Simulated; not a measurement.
# SiTe2: from a guess to a relaxed structure, part 3 of 4

Where does this trial cell of SiTe2 go when cell and atoms are let free?

DFT PBE, scalar-relativistic, plane waves, PAW. Earlier steps stand in the parts before.

## Step 4: Full relaxation

The end of the coarse run is made exact in the group found at a tolerance of 0.06 Å and reduced to its primitive cell.

input.yaml

```yaml
crystal:
  lattice:
    - [7.1564286177, 0.0, 0.0]
    - [0.0, 7.1564286177, 0.0]
    - [0.0, 0.0, 4.4589819915]
  atoms:
    - { symbol: Si, position: [0.0, 0.0, 0.2570051025] }
    - { symbol: Si, position: [0.0, 0.0, 0.7429948975] }
    - { symbol: Te, position: [0.2244388221, 0.5, 0.5] }
    - { symbol: Te, position: [0.7755611779, 0.5, 0.5] }
    - { symbol: Te, position: [0.5, 0.2244388221, 0.5] }
    - { symbol: Te, position: [0.5, 0.7755611779, 0.5] }
basis:
  ecutwfc: 420
kpoints:
  mp_grid: { grid: [6, 6, 8] }
hamiltonian:
  xc: pbe
scf:
  occupations: { method: gaussian, width: 0.1 }
output:
  forces: true
  stress: true
  eigenvalues: true
  write_density: true
  write_potential: true
  elf: true
  volumetric_format: npy
relax:
  adjacent_minimum: "off"
  f_tol: 0.01
  max_steps: 80
  cell: { stress_tol: 0.05 }
```

Launch:

```console
$ dft run input.yaml --threads 1 --pin off --max-ram 2560MiB --backend cpu --events-out ev --progress --plain --runs-dir out
```

Log:

```text
Warning: RAYON_NUM_THREADS=1 ignored (pool sized by the plan → 1); use --threads N
Engine: dft, x86_64-unknown-linux-gnu
Pseudopotentials: kind: paw
Pseudopotential: Si, paw, valence charge 4, recommended cutoff 420 eV (normal), Si.paw
Pseudopotential: Te, paw, valence charge 16, recommended cutoff 420 eV (normal), Te.paw
Functional definition: PBE
  parameter kappa = 0.804
  parameter beta = 0.06672455060314922
  exchange = pbe_x(kappa = kappa, mu = beta*pi^2/3)
  correlation = pbe_c(beta = beta)
Crystal: 6 atoms, lattice volume = 228.364 Å³
Basis set: ecut = 420 eV, 4451 PW (Γ), exchange–correlation on 96×96×60 points (8 copies of the dense FFT grid, shifted against one another)
Bands: 44, of which v1, the nominal top of the filled ones, is band 36 counted from 1 (35 counted from 0)
Symmetry: 16 space group operations
Space group: P4/mmm (ITA 123), of the structure as read, at distance tolerance 6.1e-5 Å
k-points: 50 of 288
Non-local potential: Si, projectors of the file, l = 0: 2, l = 1: 2, l = 2: 2
Non-local potential: Te, projectors of the file, l = 0: 2, l = 1: 2, l = 2: 2, l = 3: 2
PAW form: soft (Blöchl's): semilocal exchange-correlation on the pseudo side does not see the compensation charge
PAW one-centre angular grid: Si, 110 points (default); XC on 64 Gauss nodes
PAW one-centre angular grid: Te, 590 points (default); XC on 64 Gauss nodes
Initial density: superposition of atomic densities (neutral atoms: chi_scale 0, normalization atom), corrected by the library's trained network
Initial wavefunctions: pseudopotential atomic-orbital guess
Functional: x = pbe(κ = 0.804, μ = 0.2195149727645171), c = pbe(β = 0.06672455060314922)
SCF iter   1: F=—  HF=-29187.090549 eV  |F-HF|=—  |Δ(HF+E_count)|=         —  Δρ=5.73e-3  dr2=3.87e-1  ethr=1.77e-3  ⟨swp⟩=8.4  Hψ=9741  notcnv=0
preconditioner: auto → LDOS  [metal: Δε(μ)=0.013 eV  Ē_g=7.387 eV  σ=0.100 eV  W_gap=0.07  n_scr=38 (ndim 8)  ℏωp=13.9 eV  f_vac=0.073  D(μ)=3.19/eV (n_scr^D=10)  β→1.0]
SCF iter   2: F=—  HF=-29187.066395 eV  |F-HF|=—  |Δ(HF+E_count)|=   2.42e-2  Δρ=5.30e-3  dr2=2.32e-1  ethr=5.38e-4  ⟨swp⟩=3.0  Hψ=3683  notcnv=0  defer=92
SCF iter   3: F=—  HF=-29187.023415 eV  |F-HF|=—  |Δ(HF+E_count)|=   4.30e-2  Δρ=8.51e-4  dr2=3.18e-3  ethr=3.23e-4  ⟨swp⟩=2.6  Hψ=3035  notcnv=0  defer=91
SCF iter   4: F=—  HF=-29187.023749 eV  |F-HF|=—  |Δ(HF+E_count)|=   3.35e-4  Δρ=2.98e-4  dr2=2.09e-4  ethr=4.41e-6  ⟨swp⟩=2.0  Hψ=3304  notcnv=0  defer=80
SCF iter   5: F=—  HF=-29187.023989 eV  |F-HF|=—  |Δ(HF+E_count)|=   2.39e-4  Δρ=9.60e-5  dr2=3.52e-5  ethr=2.90e-7  ⟨swp⟩=2.0  Hψ=2734  notcnv=0  defer=80
SCF iter   6: F=—  HF=-29187.023959 eV  |F-HF|=—  |Δ(HF+E_count)|=   3.00e-5  Δρ=2.97e-5  dr2=2.93e-6  ethr=4.89e-8  ⟨swp⟩=3.0  Hψ=4085  notcnv=0  defer=78
SCF iter   7: F=—  HF=-29187.023958 eV  |F-HF|=—  |Δ(HF+E_count)|=   4.97e-7  Δρ=8.93e-6  dr2=2.95e-7  ethr=4.06e-9  ⟨swp⟩=2.0  Hψ=3917  notcnv=0  defer=78
SCF iter   8: F=-29187.023959 eV  HF=-29187.023959 eV  |F-HF|=1.51e-9  |Δ(HF+E_count)|=   7.98e-8  Δρ=2.54e-6  dr2=2.18e-8  ethr=1.39e-10  ⟨swp⟩=17.1  Hψ=16529  notcnv=0
SCF 1 converged in 8 iterations: F = -29187.023959 eV  dr2 = 2.18e-8
relax step   1: F+E_penalty+E_count = -29187.02395851 eV  Δ(F+E_penalty+E_count) = +0.000e0 eV  max|allowed force component| = 2.671e-2 eV/Å  Δτ_max = 0.0000 Å  P = +1.114 GPa  Ω = 228.364 Å³  (8 SCF iters, dr2 threshold 1.00e-7 eV, accepted)
Crystal: 6 atoms, lattice volume = 236.320 Å³
Basis set: ecut = 420 eV, 4623 PW (Γ), exchange–correlation on 96×96×60 points (8 copies of the dense FFT grid, shifted against one another)
Initial density: handed on by an earlier stage of this run
Initial wavefunctions: those handed on with the density
iter 1 solved again at ethr=1.22e-4 eV; its pass at ethr=3.10e-3 eV (dr2=8.77e-2 eV) is discarded
SCF iter   1: F=—  HF=-29187.076419 eV  |F-HF|=—  |Δ(HF+E_count)|=         —  Δρ=2.37e-3  dr2=8.84e-2  ethr=1.22e-4  ⟨swp⟩=1.0  Hψ=10294  notcnv=0
preconditioner: auto → LDOS  [metal: Δε(μ)=0.004 eV  Ē_g=7.325 eV  σ=0.100 eV  W_gap=0.02  n_scr=46 (ndim 8)  ℏωp=13.7 eV  f_vac=0.087  D(μ)=3.58/eV (n_scr^D=18)  β→1.0]
SCF iter   2: F=—  HF=-29187.063506 eV  |F-HF|=—  |Δ(HF+E_count)|=   1.29e-2  Δρ=7.97e-4  dr2=9.43e-3  ethr=1.22e-4  ⟨swp⟩=2.2  Hψ=2952  notcnv=0
SCF iter   3: F=—  HF=-29187.062504 eV  |F-HF|=—  |Δ(HF+E_count)|=   1.00e-3  Δρ=3.60e-4  dr2=6.89e-4  ethr=1.31e-5  ⟨swp⟩=2.0  Hψ=2970  notcnv=0  defer=2
SCF iter   4: F=—  HF=-29187.062312 eV  |F-HF|=—  |Δ(HF+E_count)|=   1.92e-4  Δρ=6.13e-5  dr2=1.40e-5  ethr=9.58e-7  ⟨swp⟩=3.0  Hψ=4145  notcnv=0  defer=2
SCF iter   5: F=—  HF=-29187.062278 eV  |F-HF|=—  |Δ(HF+E_count)|=   3.44e-5  Δρ=2.90e-5  dr2=3.87e-6  ethr=1.95e-8  ⟨swp⟩=3.0  Hψ=4329  notcnv=0  defer=2
SCF iter   6: F=—  HF=-29187.062277 eV  |F-HF|=—  |Δ(HF+E_count)|=   4.90e-7  Δρ=9.39e-6  dr2=1.01e-6  ethr=5.37e-9  ⟨swp⟩=2.0  Hψ=3928  notcnv=0  defer=2
SCF iter   7: F=-29187.062277 eV  HF=-29187.062277 eV  |F-HF|=7.68e-9  |Δ(HF+E_count)|=   6.72e-8  Δρ=2.14e-6  dr2=1.43e-8  ethr=8.33e-10  ⟨swp⟩=15.3  Hψ=16921  notcnv=0
SCF 2 converged in 7 iterations: F = -29187.062277 eV  dr2 = 1.43e-8
relax step   2: F+E_penalty+E_count = -29187.06227723 eV  Δ(F+E_penalty+E_count) = -3.832e-2 eV  max|allowed force component| = 1.613e-1 eV/Å  Δτ_max = 0.0062 Å  P = +0.027 GPa  Ω = 236.320 Å³  energy of the carried Pulay correction = -8.901e-4 eV  (7 SCF iters, dr2 threshold 6.00e-7 eV, accepted)
Crystal: 6 atoms, lattice volume = 237.006 Å³
Basis set: ecut = 420 eV, 4607 PW (Γ), exchange–correlation on 96×96×60 points (8 copies of the dense FFT grid, shifted against one another)
iter 1 solved again at ethr=8.58e-6 eV; its pass at ethr=3.10e-3 eV (dr2=6.17e-3 eV) is discarded
SCF iter   1: F=—  HF=-29187.069023 eV  |F-HF|=—  |Δ(HF+E_count)|=         —  Δρ=7.37e-4  dr2=6.13e-3  ethr=8.58e-6  ⟨swp⟩=2.0  Hψ=9752  notcnv=0
preconditioner: auto → LDOS  [metal: Δε(μ)=0.020 eV  Ē_g=7.316 eV  σ=0.100 eV  W_gap=0.11  n_scr=46 (ndim 8)  ℏωp=13.6 eV  f_vac=0.089  D(μ)=3.62/eV (n_scr^D=18)  β→1.0]
SCF iter   2: F=—  HF=-29187.068030 eV  |F-HF|=—  |Δ(HF+E_count)|=   9.93e-4  Δρ=3.60e-4  dr2=9.36e-4  ethr=8.52e-6  ⟨swp⟩=2.0  Hψ=2797  notcnv=0
SCF iter   3: F=—  HF=-29187.067870 eV  |F-HF|=—  |Δ(HF+E_count)|=   1.61e-4  Δρ=1.10e-4  dr2=7.52e-5  ethr=1.30e-6  ⟨swp⟩=2.0  Hψ=2954  notcnv=0
SCF iter   4: F=—  HF=-29187.067823 eV  |F-HF|=—  |Δ(HF+E_count)|=   4.68e-5  Δρ=2.55e-5  dr2=1.57e-6  ethr=1.04e-7  ⟨swp⟩=2.0  Hψ=2843  notcnv=0
SCF iter   5: F=-29187.067824 eV  HF=-29187.067824 eV  |F-HF|=7.36e-8  |Δ(HF+E_count)|=   1.26e-6  Δρ=7.21e-6  dr2=1.47e-7  ethr=8.33e-10  ⟨swp⟩=13.1  Hψ=17346  notcnv=0
SCF 3 converged in 5 iterations: F = -29187.067824 eV  dr2 = 1.47e-7
relax step   3: F+E_penalty+E_count = -29187.06782393 eV  Δ(F+E_penalty+E_count) = -5.547e-3 eV  max|allowed force component| = 1.246e-1 eV/Å  Δτ_max = 0.0052 Å  P = +0.044 GPa  Ω = 237.006 Å³  energy of the carried Pulay correction = -9.654e-4 eV  (5 SCF iters, dr2 threshold 6.00e-7 eV, accepted)
Crystal: 6 atoms, lattice volume = 237.302 Å³
iter 1 solved again at ethr=3.50e-6 eV; its pass at ethr=3.10e-3 eV (dr2=2.52e-3 eV) is discarded
SCF iter   1: F=—  HF=-29187.069350 eV  |F-HF|=—  |Δ(HF+E_count)|=         —  Δρ=5.08e-4  dr2=2.59e-3  ethr=3.50e-6  ⟨swp⟩=3.0  Hψ=9593  notcnv=0
preconditioner: auto → LDOS  [metal: Δε(μ)=0.028 eV  Ē_g=7.306 eV  σ=0.100 eV  W_gap=0.16  n_scr=46 (ndim 8)  ℏωp=13.6 eV  f_vac=0.090  D(μ)=3.44/eV (n_scr^D=10)  β→1.0]
SCF iter   2: F=—  HF=-29187.069111 eV  |F-HF|=—  |Δ(HF+E_count)|=   2.39e-4  Δρ=4.43e-4  dr2=1.15e-3  ethr=3.50e-6  ⟨swp⟩=2.7  Hψ=2912  notcnv=0
SCF iter   3: F=—  HF=-29187.068786 eV  |F-HF|=—  |Δ(HF+E_count)|=   3.25e-4  Δρ=6.76e-5  dr2=3.09e-5  ethr=1.60e-6  ⟨swp⟩=2.3  Hψ=2799  notcnv=0
SCF iter   4: F=—  HF=-29187.068781 eV  |F-HF|=—  |Δ(HF+E_count)|=   4.79e-6  Δρ=1.33e-5  dr2=9.07e-7  ethr=4.29e-8  ⟨swp⟩=2.0  Hψ=2794  notcnv=0
SCF iter   5: F=-29187.068782 eV  HF=-29187.068782 eV  |F-HF|=3.61e-8  |Δ(HF+E_count)|=   1.86e-7  Δρ=4.02e-6  dr2=7.78e-8  ethr=8.33e-10  ⟨swp⟩=12.4  Hψ=15786  notcnv=0
SCF 4 converged in 5 iterations: F = -29187.068782 eV  dr2 = 7.78e-8
relax step   4: F+E_penalty+E_count = -29187.06878165 eV  Δ(F+E_penalty+E_count) = -9.577e-4 eV  max|allowed force component| = 1.195e-2 eV/Å  Δτ_max = 0.0059 Å  P = +0.005 GPa  Ω = 237.302 Å³  energy of the carried Pulay correction = -9.979e-4 eV  (5 SCF iters, dr2 threshold 6.00e-7 eV, accepted)
Crystal: 6 atoms, lattice volume = 237.374 Å³
iter 1 solved again at ethr=1.95e-8 eV; its pass at ethr=3.10e-3 eV (dr2=1.41e-5 eV) is discarded
SCF iter   1: F=—  HF=-29187.068771 eV  |F-HF|=—  |Δ(HF+E_count)|=         —  Δρ=4.49e-5  dr2=1.51e-5  ethr=1.95e-8  ⟨swp⟩=2.0  Hψ=9849  notcnv=0
preconditioner: auto → LDOS  [metal: Δε(μ)=0.024 eV  Ē_g=7.302 eV  σ=0.100 eV  W_gap=0.13  n_scr=46 (ndim 8)  ℏωp=13.6 eV  f_vac=0.090  D(μ)=3.54/eV (n_scr^D=18)  β→1.0]
SCF iter   2: F=—  HF=-29187.068755 eV  |F-HF|=—  |Δ(HF+E_count)|=   1.61e-5  Δρ=4.63e-5  dr2=1.27e-5  ethr=1.95e-8  ⟨swp⟩=3.0  Hψ=3132  notcnv=0
SCF iter   3: F=—  HF=-29187.068751 eV  |F-HF|=—  |Δ(HF+E_count)|=   4.13e-6  Δρ=5.03e-6  dr2=1.42e-7  ethr=1.77e-8  ⟨swp⟩=2.1  Hψ=2783  notcnv=0
SCF iter   4: F=—  HF=-29187.068783 eV  |F-HF|=—  |Δ(HF+E_count)|=   3.17e-5  Δρ=1.93e-6  dr2=2.03e-8  ethr=1.97e-10  ⟨swp⟩=2.9  Hψ=4043  notcnv=0
SCF iter   5: F=-29187.068783 eV  HF=-29187.068783 eV  |F-HF|=6.08e-10  |Δ(HF+E_count)|=  9.28e-10  Δρ=7.71e-7  dr2=2.38e-9  ethr=1.24e-11  ⟨swp⟩=8.8  Hψ=13050  notcnv=0
SCF 5 converged in 5 iterations: F = -29187.068783 eV  dr2 = 2.38e-9
relax step   5: F+E_penalty+E_count = -29187.06878263 eV  Δ(F+E_penalty+E_count) = -9.792e-7 eV  max|allowed force component| = 5.181e-4 eV/Å  Δτ_max = 0.0005 Å  P = +0.001 GPa  Ω = 237.374 Å³  energy of the carried Pulay correction = -1.006e-3 eV  (5 SCF iters, dr2 threshold 8.92e-9 eV, accepted)
Basis set: ecut = 420 eV, 4607 PW (Γ), exchange–correlation on 100×100×64 points (8 copies of the dense FFT grid, shifted against one another)
Initial wavefunctions: pseudopotential atomic-orbital guess (no wavefunctions were taken with the density)
iter 1 solved again at ethr=6.77e-7 eV; its pass at ethr=3.10e-3 eV (dr2=4.88e-4 eV) is discarded
SCF iter   1: F=—  HF=-29187.065246 eV  |F-HF|=—  |Δ(HF+E_count)|=         —  Δρ=2.08e-4  dr2=3.06e-6  ethr=6.77e-7  ⟨swp⟩=3.0  Hψ=14713  notcnv=0
preconditioner: auto → LDOS  [metal: Δε(μ)=0.023 eV  Ē_g=7.302 eV  σ=0.100 eV  W_gap=0.13  n_scr=46 (ndim 8)  ℏωp=13.6 eV  f_vac=0.090  D(μ)=3.54/eV (n_scr^D=18)  β→1.0]
SCF iter   2: F=—  HF=-29187.069789 eV  |F-HF|=—  |Δ(HF+E_count)|=   4.54e-3  Δρ=1.18e-5  dr2=5.96e-7  ethr=4.26e-9  ⟨swp⟩=2.7  Hψ=4140  notcnv=0
SCF iter   3: F=—  HF=-29187.069788 eV  |F-HF|=—  |Δ(HF+E_count)|=   8.68e-7  Δρ=5.85e-6  dr2=1.59e-7  ethr=8.28e-10  ⟨swp⟩=3.0  Hψ=4565  notcnv=0
SCF iter   4: F=—  HF=-29187.069789 eV  |F-HF|=—  |Δ(HF+E_count)|=   7.67e-7  Δρ=2.54e-6  dr2=2.24e-8  ethr=2.21e-10  ⟨swp⟩=2.0  Hψ=2749  notcnv=0
SCF iter   5: F=—  HF=-29187.069789 eV  |F-HF|=—  |Δ(HF+E_count)|=   2.88e-7  Δρ=8.51e-7  dr2=1.88e-9  ethr=3.10e-11  ⟨swp⟩=2.0  Hψ=3021  notcnv=0
SCF iter   6: F=—  HF=-29187.069789 eV  |F-HF|=—  |Δ(HF+E_count)|=   1.52e-8  Δρ=2.08e-7  dr2=1.31e-10  ethr=2.61e-12  ⟨swp⟩=2.0  Hψ=4008  notcnv=0
SCF iter   7: F=-29187.069789 eV  HF=-29187.069789 eV  |F-HF|=2.18e-11  |Δ(HF+E_count)|=  2.84e-10  Δρ=1.07e-7  dr2=5.25e-11  ethr=1.00e-12  ⟨swp⟩=8.3  Hψ=10875  notcnv=0
SCF 6 converged in 7 iterations: F = -29187.069789 eV  dr2 = 5.25e-11
relax step   6: F+E_penalty+E_count = -29187.06978945 eV  Δ(F+E_penalty+E_count) = -1.007e-3 eV  max|allowed force component| = 7.923e-4 eV/Å  Δτ_max = 0.0000 Å  P = +0.001 GPa  Ω = 237.374 Å³  stress off target by 1.90e-3 GPa  SCF on the basis re-selected at this cell (its energy is not comparable with the rows above)  (7 SCF iters)
basis re-selected at this cell: Δ(F+E_penalty+E_count) = -1.007e-3 eV, ΔP = +0.001 GPa vs the last step (what re-selecting the basis moved, of the pressure what is left beyond the Pulay correction that the steps carried, after the strain that the cell walked since its last selection, with what the two solves' SCF thresholds leave and, on support functions, any second-order correction that the steps lacked; it is no measure of the basis error at this ecutwfc). The dense FFT grid was sized anew with the basis: this SCF ran on 50×50×32 points, the steps before it on 48×48×30, so part of this shift can come from that change (see relax.cell in the input reference). This SCF's stress stands 1.90e-3 GPa from its target on what of the cell is left free (relax.cell.stress_tol is 5.00e-2 GPa) and its largest allowed force component is 7.92e-4 eV/Å (relax.f_tol is 1.00e-2 eV/Å): within both
SCF converged after 7 iterations
Free energy (F): -29187.069789 eV
Harris-Foulkes:  -29187.069789 eV  (|F-HF|=2.18e-11)
Internal energy: -29187.052057 eV  (E = F + TS)
E sigma→0 (E₀):  -29187.060923 eV
Entropy (-TS):   -0.017732 eV (-2.955 meV/atom)
Fermi energy:    4.843073 eV
--- Per-component energies (eV) ---
  E_band       = -1309.672839
  E_kinetic    = 791.395847
  E_local      = -7717.331167  (includes V_loc(G=0)·N_el)
  E_nonlocal   = -1188.708120
  E_hartree    = 4413.704450
  E_xc         = -600.853958
  E_vxc        = -500.453522  (∫ρ·V_xc dr)
  E_paw        = -19672.618191  (= ΣΔE_a)
  E_vpaw       = -1521.984269  (= ΣTr[D̂ρ^β])
  E_aug_tail   = -0.000767  (compensation charges beyond the density's cutoff)
  E_ewald      = -5212.640151
  E_smearing   = -0.017732  (= −TS)
  E_closure    = 0.000000  (closes the sum)
  Σ components = -29187.069789   (vs F -29187.069789, Δ=0.00e0)
--- Forces (eV/Å), atoms counted from 1 ---
  atom   1  Si     0.00000000     0.00000000    -0.00079229
  atom   2  Si     0.00000000     0.00000000     0.00079229
  atom   3  Te    -0.00013640    -0.00000000     0.00000000
  atom   4  Te     0.00013640     0.00000000     0.00000000
  atom   5  Te     0.00000000    -0.00013640     0.00000000
  atom   6  Te    -0.00000000     0.00013640     0.00000000
  max |Σ_I F_I| component: 3.47e-18 eV/Å
--- Stress (GPa, compression-positive) ---
        0.001113       0.000000       0.000000
        0.000000       0.001113       0.000000
        0.000000       0.000000       0.001898
  P = ⅓ Tr σ = 0.0014 GPa (0.014 kbar)
--- Band table (eV; the first three rows and the last of 50) ---
  k-point 0: bands = ["-32.6393", "-32.5919", "-32.5636", "-32.5636", "-32.5342", "-32.5342", "-32.5171", "-32.4504", "-32.3770", "-32.3702", "-32.3685", "-32.3685", "-32.3367", "-32.3351", "-32.3318", "-32.3318", "-32.3295", "-32.2809", "-32.2809", "-32.2648", "-8.4739", "-6.1423", "-6.1423", "-5.1939", "-4.6762", "-0.6230", "0.4783", "1.1950", "1.9342", "1.9342", "2.0689", "3.0636", "3.6499", "3.6499", "4.2250", "4.2250", "4.8349", "5.3244", "6.5099", "6.5099", "7.5419", "8.2279", "8.6260", "8.6260"]
  k-point 1: bands = ["-32.6393", "-32.5919", "-32.5636", "-32.5636", "-32.5342", "-32.5342", "-32.5171", "-32.4504", "-32.3770", "-32.3703", "-32.3685", "-32.3685", "-32.3367", "-32.3351", "-32.3318", "-32.3318", "-32.3295", "-32.2809", "-32.2809", "-32.2647", "-8.4590", "-6.1281", "-6.1281", "-5.1776", "-4.5731", "-0.6174", "0.2967", "0.4960", "1.9913", "1.9913", "2.0471", "3.6712", "3.6712", "3.9286", "4.0572", "4.0572", "4.6114", "5.3515", "6.4669", "6.4669", "7.5571", "7.9728", "7.9728", "8.6820"]
  k-point 2: bands = ["-32.6393", "-32.5919", "-32.5636", "-32.5636", "-32.5342", "-32.5342", "-32.5171", "-32.4504", "-32.3771", "-32.3703", "-32.3685", "-32.3685", "-32.3367", "-32.3349", "-32.3319", "-32.3319", "-32.3295", "-32.2807", "-32.2807", "-32.2645", "-8.4225", "-6.0934", "-6.0934", "-5.1375", "-4.2658", "-1.0125", "-0.4833", "0.5395", "1.6168", "2.1403", "2.1403", "3.5310", "3.5310", "3.9294", "3.9294", "4.1525", "5.4114", "5.5825", "6.1608", "6.1608", "7.2526", "7.2526", "7.5944", "9.1304"]
  k-point 49: bands = ["-32.6456", "-32.5737", "-32.5576", "-32.5576", "-32.5525", "-32.5525", "-32.4987", "-32.4570", "-32.3776", "-32.3704", "-32.3704", "-32.3640", "-32.3373", "-32.3360", "-32.3360", "-32.3275", "-32.3231", "-32.2873", "-32.2873", "-32.2570", "-8.0206", "-6.7052", "-6.7052", "-3.7127", "-3.3393", "-2.7263", "0.4171", "0.9511", "0.9511", "1.4930", "2.1099", "2.2282", "2.2282", "4.0039", "4.0039", "4.9298", "5.3083", "5.3083", "5.6207", "6.2870", "6.2870", "8.4303", "8.8187", "9.7287"]
--- Relaxed structure (5 steps of the walk, 5 accepted, 1 SCFs on fresh bases) ---
  F+E_penalty+E_count = -29187.06978945 eV   max|allowed force component| = 7.923e-4 eV/Å   (the final SCF, on the basis selected at the relaxed cell)
  cell:  # Å, volume = 237.3738 Å³
    - [7.20227221814224, 9.090067176981267e-34, 0.0]
    - [9.090067176981267e-34, 7.20227221814224, 0.0]
    - [0.0, 0.0, 4.576082071068727]
  atoms:
    - { symbol: Si, position: [5.050015076905568e-20, 3.030009046143342e-20, 0.2602108321986893] }
    - { symbol: Si, position: [5.050015076905568e-20, 3.030009046143342e-20, 0.7397891678013109] }
    - { symbol: Te, position: [0.2253758171972592, 0.5, 0.49999999999999994] }
    - { symbol: Te, position: [0.774624182802741, 0.5, 0.49999999999999994] }
    - { symbol: Te, position: [0.5, 0.2253758171972592, 0.49999999999999994] }
    - { symbol: Te, position: [0.5, 0.774624182802741, 0.49999999999999994] }
```

Run time: 4.5 min. Hardware: 1 thread of AMD EPYC (Zen 3), shared host; peak memory 0.71 GiB.

Step by step:

| step | energy from step 1 (eV/cell) | largest force component (eV/Å) | pressure (GPa) | volume (Å³) |
| --- | --- | --- | --- | --- |
| 1 | 0.0000 | 0.0267 | 1.11 | 228.36 |
| 2 | -0.0383 | 0.1613 | 0.03 | 236.32 |
| 3 | -0.0439 | 0.1246 | 0.04 | 237.01 |
| 4 | -0.0448 | 0.0119 | 0.00 | 237.30 |
| 5 | -0.0448 | 0.0005 | 0.00 | 237.37 |
| 6 | -0.0458 | 0.0008 | 0.00 | 237.37 |

Step 1 is the start. Step 6 repeats the geometry before it on a plane-wave basis chosen anew for that cell, so its energy need not be comparable with the rows above.

|  | before | after | change |
| --- | --- | --- | --- |
| a (Å) | 7.156 | 7.202 | +0.6 % |
| b (Å) | 7.156 | 7.202 | +0.6 % |
| c (Å) | 4.459 | 4.576 | +2.6 % |
| volume (Å³/atom) | 38.06 | 39.56 | +3.9 % |
| shortest distance (Å) | 2.167 | 2.195 | +1.3 % |
| space group (0.01 Å) | P4/mmm | P4/mmm | same |

Forces and stress were held to the start's 16 operations: a distortion of lower symmetry was not tested.

Density in a lattice plane of the grid's cell (edges 7.20 and 7.20 Å, at 0.500 of the third edge), which holds Te.

Ten even steps from ' ' (0.04 e/Å³) to '@' (14.99 e/Å³):
```
                                                
                                                
                      ::--::                    
                    ::**@@**::                  
                    ::**@@**::                  
                      ::--::                    
                                                
          ....                      ....        
        --**++::                  ::++**--      
      ..++@@@@==                  ==@@@@++..    
        --**++::                  ::++**--      
          ....                      ....        
                                                
                      ::--::                    
                    ::**@@**::                  
                    ::**@@**::                  
                      ::--::                    
                                                
                                                
                                                
```
Columns run along the first of these edges and rows up along the second, over one cell in 24 and 20 even steps from the bottom left corner. Atoms in the plane (fractional): Te at (0.23, 0.50), Te at (0.77, 0.50), Te at (0.50, 0.23), Te at (0.50, 0.77).

ELF in the same plane.

Ten even steps from '0' (0.01) to '9' (0.82):
```
999863101355655310136899
988642114666666641124688
776421135653235653112467
443210135530003553101234
111111245530003554211111
001344456542124565444310
124665567754445776556642
146654456765456765445664
256520024543234542002565
256400014442124441000465
256520024543234542002565
146654456765456765445664
124665567754445776556642
001344456542124565444310
111111245530003554211111
443210135530003553101234
776421135653235653112467
988642114666666641124688
999863101355655310136899
999864100122222100146899
```
Columns run along the first of these edges and rows up along the second, over one cell in 24 and 20 even steps from the bottom left corner. Atoms in the plane (fractional): Te at (0.23, 0.50), Te at (0.77, 0.50), Te at (0.50, 0.23), Te at (0.50, 0.77).

Both are smooth fields of the valence electrons: close to the nuclei they are not physical.

Maxima of ELF outside the ion cores: 0.87 on the Si–Si line, 1.0 Å from Si; 0.84 beside Te, off the lines to its neighbours, 1.4 Å from Te; 0.82 in the shell around Si, 1.0 Å from Si.

(Continued in part 4 of 4.)
